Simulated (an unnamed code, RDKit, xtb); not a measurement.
# C2H8SSeSi: ranking a sample of isomers, part 2 of 2

A sample of isomers of C2H8SSeSi is drawn. Aim: find which of them has the lowest free energy at 298.15 K, then its properties. The sample is small against all isomers, and the most stable one of this formula need not be in it.

xtb, the unnamed code and PySCF; isolated molecules. Earlier steps stand in the parts before.

## 10. c458c at MP2/def2-TZVPP

Input file input.yaml:

```yaml
crystal:
  periodic: [false, false, false]
  atoms:
    - {symbol: C, position_ang: [-0.743179, 1.933905, -1.686803]}
    - {symbol: C, position_ang: [0.672701, 0.839599, 1.546612]}
    - {symbol: S, position_ang: [-1.241170, 2.957432, -0.243368]}
    - {symbol: Se, position_ang: [-2.390606, -0.341401, 0.973210]}
    - {symbol: Si, position_ang: [-1.067750, 1.517501, 1.342403]}
    - {symbol: H, position_ang: [-1.314052, 0.994707, -1.708065]}
    - {symbol: H, position_ang: [-0.975011, 2.520789, -2.585531]}
    - {symbol: H, position_ang: [0.334058, 1.716891, -1.668350]}
    - {symbol: H, position_ang: [-1.514619, 2.267668, 2.547257]}
    - {symbol: H, position_ang: [0.995772, 0.307230, 0.638629]}
    - {symbol: H, position_ang: [1.375370, 1.666825, 1.732954]}
    - {symbol: H, position_ang: [0.721717, 0.137164, 2.394047]}
    - {symbol: H, position_ang: [-3.612078, 0.466309, 0.794144]}
basis:
  gaussian: {orbitals: def2-TZVPP}
correlation: {method: mp2, frozen_orbitals: {S: 5, H: 0, Si: 5, Se: 9, C: 1}}
```

Started as:

```bash
$ dft run input.yaml --threads 4 --pin off --max-ram 7830MiB --events-out events.jsonl --progress --plain --runs-dir runs
```

The log of the run:

```text
Warning: RAYON_NUM_THREADS=4 ignored (pool sized by the plan → 4); use --threads N
Functional definition: HF
  name "HF"
  exchange = exact_x
  correlation = 0
1790 factors; integrals over basis functions are off by at most 1.2e-3 eV
mean field evaluation 1: about -86170.3159 eV, gradient 3.1e1 eV
mean field evaluation 2: about -86170.6400 eV, gradient 3.1e1 eV
mean field evaluation 4: about -86173.6235 eV, gradient 3.7e0 eV
mean field evaluation 8: about -86173.6855 eV, gradient 2.5e-1 eV
mean field -86173.68584459 eV, -3166.8245441667 hartree, gradient 2.9e-6 eV, S^2 0.000000; 0 other end points of the search recorded, 0 dependent functions left out
21 core orbitals not correlated: weight in the atoms' cores, before any rotation towards them, 1.000 or more for the frozen orbitals, at most 0.000 for the correlated occupied ones
reference -86173.68584459 eV, -3166.8245441667 hartree; 21, 21 occupied and 264, 264 virtual orbitals, 1790 factors
second order -25.38592970 eV of doubles, -0.00000000 eV of singles
Total energy: -86199.07177429 eV, -3167.7574598760 hartree
```

Run time: 9.9 s. Hardware: 4 threads of Arm Neoverse V1, shared host; peak memory 0.95 GiB.

## 11. c740d at CCSD(T)/def2-SVP

Input file input.yaml:

```yaml
basis:
  gaussian:
    orbitals: def2-SVP
crystal:
  periodic: [false, false, false]
  atoms:
    - {symbol: C, position_ang: [0.586999, -2.186689, -2.256242]}
    - {symbol: C, position_ang: [-0.682563, -1.456333, -1.851057]}
    - {symbol: S, position_ang: [-0.727125, -1.674113, 1.899664]}
    - {symbol: Se, position_ang: [-0.375160, 0.382067, -1.146441]}
    - {symbol: Si, position_ang: [0.499648, -0.214750, 0.876943]}
    - {symbol: H, position_ang: [0.336372, -3.172896, -2.683093]}
    - {symbol: H, position_ang: [1.155861, -1.620367, -3.008981]}
    - {symbol: H, position_ang: [1.247525, -2.357607, -1.392258]}
    - {symbol: H, position_ang: [-1.239686, -2.000515, -1.075608]}
    - {symbol: H, position_ang: [-1.353898, -1.297029, -2.707268]}
    - {symbol: H, position_ang: [0.634317, 1.062991, 1.629121]}
    - {symbol: H, position_ang: [1.821191, -0.894720, 0.793740]}
    - {symbol: H, position_ang: [-1.856401, -0.929520, 1.839940]}
correlation:
  method: ccsd_t
  frozen_orbitals: {S: 5, H: 0, Si: 5, Se: 9, C: 1}
```

Started as:

```bash
$ dft run input.yaml --threads 4 --pin off --max-ram 7830MiB --events-out events.jsonl --progress --plain --runs-dir runs
```

The log of the run (excerpt; [...] marks lines left out):

```text
Warning: RAYON_NUM_THREADS=4 ignored (pool sized by the plan → 4); use --threads N
Functional definition: HF
  name "HF"
[...]
1343 factors; integrals over basis functions are off by at most 1.3e-3 eV
[...]
mean field -86156.23785774 eV, -3166.1833424765 hartree, gradient 2.3e-6 eV, S^2 0.000000; 0 other end points of the search recorded, 0 dependent functions left out
21 core orbitals not correlated: weight in the atoms' cores, before any rotation towards them, 1.000 or more for the frozen orbitals, at most 0.000 for the correlated occupied ones
reference -86156.23785774 eV, -3166.1833424765 hartree; 21, 21 occupied and 94, 94 virtual orbitals, 1343 factors
second order -20.64185179 eV of doubles, -0.00000000 eV of singles
cycle   1  -21.64521595 eV  change    -1.0e0 eV  update   1.0e-1
[...]
cycle   8  -22.33493107 eV  change   -3.1e-5 eV  update   3.7e-5
perturbative correction -0.66641290 eV, -0.0244902223 hartree
Total energy: -86179.23920171 eV, -3167.0286262764 hartree
```

It took 21 s on 4 threads of Arm Neoverse V1, shared host; peak memory 0.89 GiB.

## 12. The ranking

Energies in kcal/mol from c458c; G adds the thermal terms to the CCSD(T)/def2-SVP + MP2/def2-TZVPP - MP2/def2-SVP energy. The columns left of the relaxed level are at the tight-binding geometries.

| label | SMILES | spin | GFN2-xTB | HF/STO-3G | r2SCAN-D4/def2-SVP | B3LYP-D3(BJ)/def2-SVP | HF/def2-SVP | MP2/def2-SVP | CCSD(T)/def2-SVP + MP2/def2-TZVPP - MP2/def2-SVP | G | share at equilibrium | T1 |
| --- | --- | --- | --- | --- | --- | --- | --- | --- | --- | --- | --- | --- |
| c458c | CS[Si@H](C)[SeH] | singlet | 0.0 | 0.0 | 0.0 | 0.0 | 0.0 | 0.0 | 0.0 | 0.0 | 100.0 % | 0.009 |
| c740d | CC[Se][SiH2]S | singlet | -8.0 | 10.7 | 8.3 | 7.4 | 7.4 | 7.0 | 8.2 | 9.0 | < 0.1 % | 0.009 |
| c863b | CS[SiH2][Se]C | singlet | -2.6 | 9.4 | 16.8 | 13.9 | 14.0 | 15.1 | 13.6 | 14.6 | < 0.1 % | 0.009 |

Lowest found: c458c, `CS[Si@H](C)[SeH]`, a singlet. Bond lengths: C1–S3 1.838 Å, C2–Si5 1.879 Å, S3–Si5 2.149 Å, Se4–Si5 2.311 Å, C1–H6 1.099 Å, C1–H7 1.098 Å, C1–H8 1.099 Å, Si5–H9 1.488 Å, C2–H10 1.101 Å, C2–H11 1.101 Å, C2–H12 1.102 Å, Se4–H13 1.475 Å. Some angles: C1–S3–Si5 100.6°, C2–Si5–S3 113.4°, C2–Si5–Se4 104.9°, S3–Si5–Se4 112.0°, S3–C1–H6 110.5°, S3–C1–H7 106.7°, S3–C1–H8 111.2°, C2–Si5–H9 111.8°, S3–Si5–H9 103.6°, Se4–Si5–H9 111.3°.

```xyz
13

C    -0.7432    1.9339   -1.6868
C     0.6727    0.8396    1.5466
S    -1.2412    2.9574   -0.2434
Se   -2.3906   -0.3414    0.9732
Si   -1.0677    1.5175    1.3424
H    -1.3141    0.9947   -1.7081
H    -0.9750    2.5208   -2.5855
H     0.3341    1.7169   -1.6683
H    -1.5146    2.2677    2.5473
H     0.9958    0.3072    0.6386
H     1.3754    1.6668    1.7330
H     0.7217    0.1372    2.3940
H    -3.6121    0.4663    0.7941
```

## 13. Results

The summary covers parts 1 to 2.

```
                                 quantity                                                                     value
                   lowest structure found                                                 CS[Si@H](C)[SeH], singlet
                            next finalist                          CC[Se][SiH2]S, singlet, 9.0 kcal/mol higher in G
share at equilibrium, among the finalists                                                                   100.0 %
                                   funnel  29 starts, 27 minima at GFN2-xTB, 18 screening runs, 3 relaxed, 3 ranked
```

`CS[Si@H](C)[SeH]` comes out lowest. Among the finalists first place is clear (9.0 kcal/mol); structures outside the list aren't covered. HF/STO-3G, r2SCAN-D4/def2-SVP, B3LYP-D3(BJ)/def2-SVP, HF/def2-SVP and MP2/def2-SVP already put its bonding pattern lowest among the structures in one piece; GFN2-xTB favours the singlet CC[Se][SiH2]S (c740c, not a finalist). 11 minima inside the window were never screened. The search is not exhaustive (a finite list of starts, one conformer a finalist), so a lower isomer can't be ruled out. Only 8 drawn patterns were tried, so whole families of isomers are missing, and the result ranks this sample alone. The lowest isomer need not be the one that is made and kept in a bottle, which depends on barriers.
